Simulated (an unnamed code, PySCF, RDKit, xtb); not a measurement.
# C3H7F2In: which of the isomers drawn lies lowest?, part 2 of 2

Which of a sample of isomers of C3H7F2In is the most stable in the gas at 298.15 K, and what are its properties? The sample is small against all isomers, and the most stable one of this formula need not be in it. One structure proposed beforehand is put among the starts (marked given), to see whether the search confirms or beats it.

xtb, the unnamed code and PySCF; isolated molecules. Earlier steps stand in the parts before.

## Step 11: c960a at MP2/def2-TZVPP

input.yaml

```yaml
crystal:
  periodic: [false, false, false]
  atoms:
    - symbol: C
      position_ang: [-1.178559, 1.498820, -0.215383]
    - symbol: C
      position_ang: [-0.651956, 0.706235, 0.971546]
    - symbol: C
      position_ang: [-0.710933, -0.804002, 0.780999]
    - symbol: F
      position_ang: [0.651286, -3.245831, -1.675864]
    - symbol: F
      position_ang: [0.939504, -0.170885, -2.368800]
    - symbol: In
      position_ang: [0.263552, -1.441150, -1.027793]
    - symbol: H
      position_ang: [-2.218010, 1.219075, -0.453628]
    - symbol: H
      position_ang: [-0.562142, 1.324664, -1.114815]
    - symbol: H
      position_ang: [-1.166939, 2.580136, -0.013538]
    - symbol: H
      position_ang: [0.384485, 1.014609, 1.189059]
    - symbol: H
      position_ang: [-1.233620, 0.960108, 1.876403]
    - symbol: H
      position_ang: [-1.747370, -1.167978, 0.686569]
    - symbol: H
      position_ang: [-0.244137, -1.362737, 1.606187]
basis:
  gaussian: {orbitals: def2-TZVPP}
correlation: {method: mp2, frozen_orbitals: {F: 1, C: 1, H: 0, In: 4}}
```

Command:

```sh
$ dft run input.yaml --threads 2 --pin off --max-ram 6090MiB --events-out events.jsonl --progress --plain --runs-dir runs
```

Log (excerpt; [...] marks lines left out):

```text
Warning: RAYON_NUM_THREADS=2 ignored (pool sized by the plan → 2); use --threads N
Functional definition: HF
  name "HF"
[...]
1995 factors; integrals over basis functions are off by at most 1.2e-3 eV
[...]
mean field -13767.81996362 eV, -505.9580514993 hartree, gradient 7.3e-6 eV, S^2 0.000000; 0 other end points of the search recorded, 0 dependent functions left out
9 core orbitals not correlated: weight in the atoms' cores, before any rotation towards them, 1.000 or more for the frozen orbitals, at most 0.000 for the correlated occupied ones
reference -13767.81996362 eV, -505.9580514993 hartree; 23, 23 occupied and 271, 271 virtual orbitals, 1995 factors
second order -35.91046533 eV of doubles, -0.00000000 eV of singles
Total energy: -13803.73042894 eV, -507.2777367591 hartree
```

It took 12 s on 2 threads of Arm Neoverse V1, shared host; peak memory 0.98 GiB.

## Step 12: c182a at CCSD(T)/def2-SVP

input.yaml

```yaml
basis:
  gaussian:
    orbitals: def2-SVP
crystal:
  periodic: [false, false, false]
  atoms:
    - symbol: C
      position_ang: [-0.678631, -0.333184, 1.322993]
    - symbol: C
      position_ang: [0.343699, 0.100694, 0.281772]
    - symbol: C
      position_ang: [0.994641, -1.061298, -0.455408]
    - symbol: F
      position_ang: [0.062958, 1.830854, -2.958215]
    - symbol: F
      position_ang: [-2.007091, 2.744579, -0.741232]
    - symbol: In
      position_ang: [-0.522027, 1.519010, -1.112717]
    - symbol: H
      position_ang: [-0.196732, -0.983008, 2.074943]
    - symbol: H
      position_ang: [-1.501040, -0.914244, 0.876377]
    - symbol: H
      position_ang: [-1.124683, 0.518577, 1.857728]
    - symbol: H
      position_ang: [1.125390, 0.709448, 0.768099]
    - symbol: H
      position_ang: [0.254157, -1.677698, -0.989418]
    - symbol: H
      position_ang: [1.505895, -1.724320, 0.264982]
    - symbol: H
      position_ang: [1.743474, -0.729401, -1.189905]
correlation:
  method: ccsd_t
  frozen_orbitals: {F: 1, C: 1, H: 0, In: 4}
```

Command:

```sh
$ dft run input.yaml --threads 2 --pin off --max-ram 6090MiB --events-out events.jsonl --progress --plain --runs-dir runs
```

Log (excerpt; [...] marks lines left out):

```text
Warning: RAYON_NUM_THREADS=2 ignored (pool sized by the plan → 2); use --threads N
[... 2 set-up lines as earlier in the session ...]
[...]
1398 factors; integrals over basis functions are off by at most 1.2e-3 eV
[...]
mean field -13756.99693918 eV, -505.5603126875 hartree, gradient 6.8e-7 eV, S^2 0.000000; 0 other end points of the search recorded, 0 dependent functions left out
9 core orbitals not correlated: weight in the atoms' cores, before any rotation towards them, 1.000 or more for the frozen orbitals, at most 0.000 for the correlated occupied ones
reference -13756.99693918 eV, -505.5603126875 hartree; 23, 23 occupied and 99, 99 virtual orbitals, 1398 factors
second order -24.44435758 eV of doubles, -0.00000000 eV of singles
cycle   1  -24.92713663 eV  change   -4.8e-1 eV  update   1.3e-1
[...]
cycle   9  -25.70498107 eV  change    1.6e-5 eV  update   3.3e-5
perturbative correction -0.64174939 eV, -0.0235838550 hartree
Total energy: -13783.34366964 eV, -506.5285371735 hartree
```

Run time: 48 s. Hardware: 2 threads of Arm Neoverse V1, shared host; peak memory 1.1 GiB.

## Step 13: Free energies and the winner

Energies in kcal/mol from c960a; G adds the thermal terms to the CCSD(T)/def2-SVP + MP2/def2-TZVPP - MP2/def2-SVP energy. The columns left of the relaxed level are at the tight-binding geometries.

```tsv
label	SMILES	spin	GFN2-xTB	HF/STO-3G	r2SCAN-D4/def2-SVP	PBE0-D4/def2-SVP	HF/def2-SVP	MP2/def2-SVP	CCSD(T)/def2-SVP + MP2/def2-TZVPP - MP2/def2-SVP	G	share at equilibrium	T1
c960a	CC[CH2][In]([F])[F]	singlet	0.0	0.0	0.0	0.0	0.0	0.0	0.0	0.0	71.0 %	0.013
c960d	CC[CH2][In]([F])[F]	singlet	2.0	-0.3	1.6	1.8	0.1	1.2	0.8	0.7	20.7 %	0.013
c182a	C[CH](C)[In]([F])[F]	singlet	-0.6	10.2	4.1	2.8	2.6	2.5	2.2	1.5	5.3 %	0.013
c182d	C[CH](C)[In]([F])[F]	singlet	-0.6	11.9	4.4	3.0	2.8	2.7	2.3	1.9	3.0 %	0.013
```

Lowest found: c960a, `CC[CH2][In]([F])[F]`, a singlet. Bond lengths: C1–C2 1.521 Å, C2–C3 1.523 Å, C3–In6 2.151 Å, F4–In6 1.956 Å, F5–In6 1.967 Å, C1–H7 1.102 Å, C1–H8 1.104 Å, C1–H9 1.100 Å, C2–H10 1.103 Å, C2–H11 1.105 Å, C3–H12 1.103 Å, C3–H13 1.100 Å. Some angles: C1–C2–C3 113.9°, C2–C3–In6 112.4°, C3–In6–F4 129.9°, C3–In6–F5 122.5°, F4–In6–F5 107.6°, C1–C2–H10 109.5°, C1–C2–H11 109.7°, C3–C2–H10 109.8°, C3–C2–H11 108.0°, C2–C1–H7 111.3°.

```xyz
13

C    -1.1786    1.4988   -0.2154
C    -0.6520    0.7062    0.9715
C    -0.7109   -0.8040    0.7810
F     0.6513   -3.2458   -1.6759
F     0.9395   -0.1709   -2.3688
In    0.2636   -1.4411   -1.0278
H    -2.2180    1.2191   -0.4536
H    -0.5621    1.3247   -1.1148
H    -1.1669    2.5801   -0.0135
H     0.3845    1.0146    1.1891
H    -1.2336    0.9601    1.8764
H    -1.7474   -1.1680    0.6866
H    -0.2441   -1.3627    1.6062
```

## Step 14: Density, orbitals and dipole (PBE0/def2-SVPD)

input.yaml

```yaml
crystal:
  periodic: [false, false, false]
  atoms:
    - {symbol: C, position_ang: [-1.178559, 1.498820, -0.215383]}
    - {symbol: C, position_ang: [-0.651956, 0.706235, 0.971546]}
    - {symbol: C, position_ang: [-0.710933, -0.804002, 0.780999]}
    - {symbol: F, position_ang: [0.651286, -3.245831, -1.675864]}
    - {symbol: F, position_ang: [0.939504, -0.170885, -2.368800]}
    - {symbol: In, position_ang: [0.263552, -1.441150, -1.027793]}
    - {symbol: H, position_ang: [-2.218010, 1.219075, -0.453628]}
    - {symbol: H, position_ang: [-0.562142, 1.324664, -1.114815]}
    - {symbol: H, position_ang: [-1.166939, 2.580136, -0.013538]}
    - {symbol: H, position_ang: [0.384485, 1.014609, 1.189059]}
    - {symbol: H, position_ang: [-1.233620, 0.960108, 1.876403]}
    - {symbol: H, position_ang: [-1.747370, -1.167978, 0.686569]}
    - {symbol: H, position_ang: [-0.244137, -1.362737, 1.606187]}
basis:
  gaussian:
    orbitals: def2-SVPD
hamiltonian:
  xc: {name: PBE0}
output: {forces: true, orbitals: {seedname: orbitals}}
```

Command:

```sh
$ dft run input.yaml --threads 2 --pin off --max-ram 6090MiB --events-out events.jsonl --progress --plain --runs-dir runs
```

Log (excerpt; [...] marks lines left out):

```text
Warning: RAYON_NUM_THREADS=2 ignored (pool sized by the plan → 2); use --threads N
[... 2 set-up lines as earlier in the session ...]
[...]
1740 factors; their error is unknown
[...]
mean field -13819.39879048 eV, -507.8535384253 hartree, gradient 2.0e-5 eV, S^2 0.000000; 0 other end points of the search recorded, 0 dependent functions left out
[...]
reference -13819.39883384 eV, -507.8535400185 hartree; 32, 32 occupied and 162, 162 virtual orbitals, 1740 factors
[...]
Atom 8 at    -1.166939     2.580136    -0.013538 Å, force     0.006827    -0.054563    -0.001303 eV/Å
Atom 9 at     0.384485     1.014609     1.189059 Å, force    -0.063820    -0.008330    -0.011072 eV/Å
Atom 10 at    -1.233620     0.960108     1.876403 Å, force     0.018911    -0.022634    -0.047241 eV/Å
Atom 11 at    -1.747370    -1.167978     0.686569 Å, force     0.030047     0.027722     0.016005 eV/Å
Atom 12 at    -0.244137    -1.362737     1.606187 Å, force    -0.022886     0.036414    -0.023316 eV/Å
Dipole moment:    -0.485236     0.338155     0.902801 e Å
```

Run time: 9.3 s. Hardware: 2 threads of Arm Neoverse V1, shared host; peak memory 0.61 GiB.

## Step 15: Electronic excitations (TD-CAM-B3LYP/def2-SVPD)

An in-house driver calls PySCF's response routines at TD-CAM-B3LYP/def2-SVPD; it has no typed input.

Log:

```text
coarse grid: 51536 points
cycle   1  E = -506.9274751169  dE = -2.040e+01  |g| = 2.069e+00  |ddm| = 1.564e+01
cycle   2  E = -504.1152587621  dE =  2.812e+00  |g| = 3.537e+00  |ddm| = 2.982e+01
cycle   3  E = -507.8964479133  dE = -3.781e+00  |g| = 8.608e-01  |ddm| = 2.842e+01
cycle   4  E = -508.0366158369  dE = -1.402e-01  |g| = 2.370e-01  |ddm| = 1.040e+00
cycle   5  E = -508.0503283104  dE = -1.371e-02  |g| = 4.161e-02  |ddm| = 5.010e-01
cycle   6  E = -508.0508700736  dE = -5.418e-04  |g| = 2.696e-02  |ddm| = 1.225e-01
cycle   7  E = -508.0510191516  dE = -1.491e-04  |g| = 1.107e-02  |ddm| = 4.075e-02
cycle   8  E = -508.0510432496  dE = -2.410e-05  |g| = 3.905e-03  |ddm| = 1.536e-02
cycle   9  E = -508.0510470996  dE = -3.850e-06  |g| = 1.098e-03  |ddm| = 6.964e-03
final grid: 108480 points
cycle  10  E = -508.0509453269  dE = -3.939e-07  |g| = 9.486e-04  |ddm| = 4.934e-03
cycle  11  E = -508.0509452699  dE =  5.704e-08  |g| = 1.173e-03  |ddm| = 2.255e-03
cycle  12  E = -508.0509455257  dE = -2.559e-07  |g| = 1.686e-04  |ddm| = 1.029e-03
cycle  13  E = -508.0509455312  dE = -5.475e-09  |g| = 3.250e-05  |ddm| = 1.908e-04
cycle  14  E = -508.0509455317  dE = -4.692e-10  |g| = 1.272e-05  |ddm| = 8.231e-05
converged SCF energy = -508.0509455317

Static polarisability (au): isotropic 69.360, principal 55.951 67.136 84.992

Singlet excitations
state   eV       nm        f      main configurations
  1   6.2210    199.3   0.13235   H->L+1 0.54, H->L 0.41
  2   6.3217    196.1   0.24409   H->L 0.52, H->L+1 0.42
  3   7.0453    176.0   0.02309   H-1->L 0.63, H-2->L 0.10, H-4->L 0.09
  4   7.1220    174.1   0.00039   H-3->L 0.84
  5   7.4271    166.9   0.00613   H-6->L 0.41, H-2->L 0.14, H-4->L 0.12
  6   7.4642    166.1   0.03068   H-5->L 0.51, H-6->L 0.19
  7   7.5467    164.3   0.00022   H-1->L+1 0.70, H-2->L+1 0.15
  8   7.6941    161.1   0.03491   H-3->L+1 0.40, H-2->L 0.14, H-8->L 0.11

Triplet excitations (Tamm-Dancoff, eV): 4.8510 5.7782 6.5837
```

The roots found:

```tsv
excited state	energy (eV)	strength
1	6.221	0.1323
2	6.322	0.2441
3	7.045	0.0231
4	7.122	0.0004
5	7.427	0.0061
6	7.464	0.0307
7	7.547	0.0002
8	7.694	0.0349
```

## Step 16: The cation at the same geometry (PBE0/def2-SVPD)

input.yaml: that of step 14 with these lines changed.

```diff
@@ -17,6 +17,5 @@
 basis:
-  gaussian:
-    orbitals: def2-SVPD
-hamiltonian:
-  xc: {name: PBE0}
-output: {forces: true, orbitals: {seedname: orbitals}}
+  gaussian: {orbitals: def2-SVPD}
+total_charge: 1
+hamiltonian: {xc: {name: PBE0}}
+magnetization: {spin_polarized: true, initial_magnetization: 1}
```

Command:

```sh
$ dft run input.yaml --threads 2 --pin off --max-ram 6090MiB --events-out events.jsonl --progress --plain --runs-dir runs
```

Log (excerpt; [...] marks lines left out):

```text
Warning: RAYON_NUM_THREADS=2 ignored (pool sized by the plan → 2); use --threads N
[... 2 set-up lines as earlier in the session ...]
[...]
1740 factors; their error is unknown
[...]
mean field -13808.79689192 eV, -507.4639258394 hartree, gradient 7.0e-5 eV, S^2 0.759588; 4 other end points of the search recorded, 0 dependent functions left out
reference -13808.79693814 eV, -507.4639275378 hartree; 32, 31 occupied and 162, 163 virtual orbitals, 1740 factors
Total energy: -13808.79693814 eV, -507.4639275378 hartree
```

Wall time 17 s (2 threads of Arm Neoverse V1, shared host); peak memory 0.79 GiB.

Difference from the parent: 10.60 eV.

## Step 17: The anion at the same geometry (PBE0/def2-SVPD)

input.yaml: that of step 16 with these lines changed.

```diff
@@ -18,4 +18,5 @@
   gaussian: {orbitals: def2-SVPD}
-total_charge: 1
+total_charge: -1
+magnetization: {spin_polarized: true, initial_magnetization: 1}
 hamiltonian: {xc: {name: PBE0}}
-magnetization: {spin_polarized: true, initial_magnetization: 1}
+scf: {lower_state_search: off}
```

Command:

```sh
$ dft run input.yaml --threads 2 --pin off --max-ram 6090MiB --events-out events.jsonl --progress --plain --runs-dir runs
```

Log (excerpt; [...] marks lines left out):

```text
Warning: RAYON_NUM_THREADS=2 ignored (pool sized by the plan → 2); use --threads N
[... 2 set-up lines as earlier in the session ...]
[...]
1740 factors; their error is unknown
[...]
mean field -13819.61360733 eV, -507.8614327989 hartree, gradient 8.5e-6 eV, S^2 0.752321; 0 other end points of the search recorded, 0 dependent functions left out
reference -13819.61366394 eV, -507.8614348792 hartree; 33, 32 occupied and 161, 162 virtual orbitals, 1740 factors
Total energy: -13819.61366394 eV, -507.8614348792 hartree
Checks for a lower state left out: stability, starts, cluster_reference, orbital_swaps, neighbouring_geometries, increment
```

Wall time 9.6 s (2 threads of Arm Neoverse V1, shared host); peak memory 0.71 GiB.

Parent less the species with the added electron: 0.21 eV.

## Step 18: The triplet at the same geometry (PBE0/def2-SVPD)

input.yaml: that of step 17 with these lines changed.

```diff
@@ -1 +1,3 @@
+basis:
+  gaussian: {orbitals: def2-SVPD}
 crystal:
@@ -16,7 +18,3 @@
     - {symbol: H, position_ang: [-0.244137, -1.362737, 1.606187]}
-basis:
-  gaussian: {orbitals: def2-SVPD}
-total_charge: -1
-magnetization: {spin_polarized: true, initial_magnetization: 1}
-hamiltonian: {xc: {name: PBE0}}
-scf: {lower_state_search: off}
+magnetization: {spin_polarized: true, initial_magnetization: 2}
+hamiltonian: {xc: pbe0}
```

Command:

```sh
$ dft run input.yaml --threads 2 --pin off --max-ram 6090MiB --events-out events.jsonl --progress --plain --runs-dir runs
```

Log (excerpt; [...] marks lines left out):

```text
Warning: RAYON_NUM_THREADS=2 ignored (pool sized by the plan → 2); use --threads N
[... 2 set-up lines as earlier in the session ...]
[...]
1740 factors; their error is unknown
[...]
mean field -13814.59316878 eV, -507.6769350850 hartree, gradient 3.8e-5 eV, S^2 2.006917; 2 other end points of the search recorded, 0 dependent functions left out
reference -13814.59322333 eV, -507.6769370898 hartree; 33, 31 occupied and 161, 163 virtual orbitals, 1740 factors
Total energy: -13814.59322333 eV, -507.6769370898 hartree
```

Run time: 17 s. Hardware: 2 threads of Arm Neoverse V1, shared host; peak memory 0.81 GiB.

It lies 4.81 eV above the singlet.

## Step 19: Results

What follows sums up all 2 parts.

| quantity | value |
| --- | --- |
| lowest structure found | CC[CH2][In]([F])[F], singlet |
| next finalist | CC[CH2][In]([F])[F], singlet, 0.7 kcal/mol higher in G |
| share at equilibrium, among the finalists | 71.0 % |
| funnel | 65 starts, 52 minima at GFN2-xTB from these starts (55 with those found later), 9 screening runs, 1 rescued, 4 relaxed, 4 ranked |
| dipole moment (PBE0/def2-SVPD) | 5.18 D |
| HOMO energy (PBE0/def2-SVPD) | -8.65 eV |
| LUMO energy (PBE0/def2-SVPD) | -1.78 eV |
| HOMO–LUMO gap (PBE0/def2-SVPD) | 6.88 eV |
| lowest excitation (TD-CAM-B3LYP/def2-SVPD) | 6.22 eV (f = 0.132) |
| strongest of the states computed, same level | 6.32 eV (f = 0.244) |
| lowest triplet excitation, same level, Tamm-Dancoff | 4.85 eV |
| vertical ionisation energy | 10.60 eV |
| vertical electron affinity | 0.21 eV |
| vertical triplet less singlet | +4.81 eV |

What this shows: The lowest structure found is `CC[CH2][In]([F])[F]`. The next finalist is drawn with the same bonds. At 0.7 kcal/mol the two aren't resolved. r2SCAN-D4/def2-SVP, PBE0-D4/def2-SVP, HF/def2-SVP and MP2/def2-SVP already put its bonding pattern lowest among the structures in one piece; GFN2-xTB favours the singlet C[CH](C)[In]([F])[F]; HF/STO-3G favours the singlet FCC[CH2][InH][F] (c487c, not a finalist). Spin-orbit coupling, which matters for elements this heavy, is left out. 2 minima inside the window were never screened. The search beats the structure proposed beforehand. Lowest found is not proven lowest: the search is finite, and each finalist counts with one conformer.
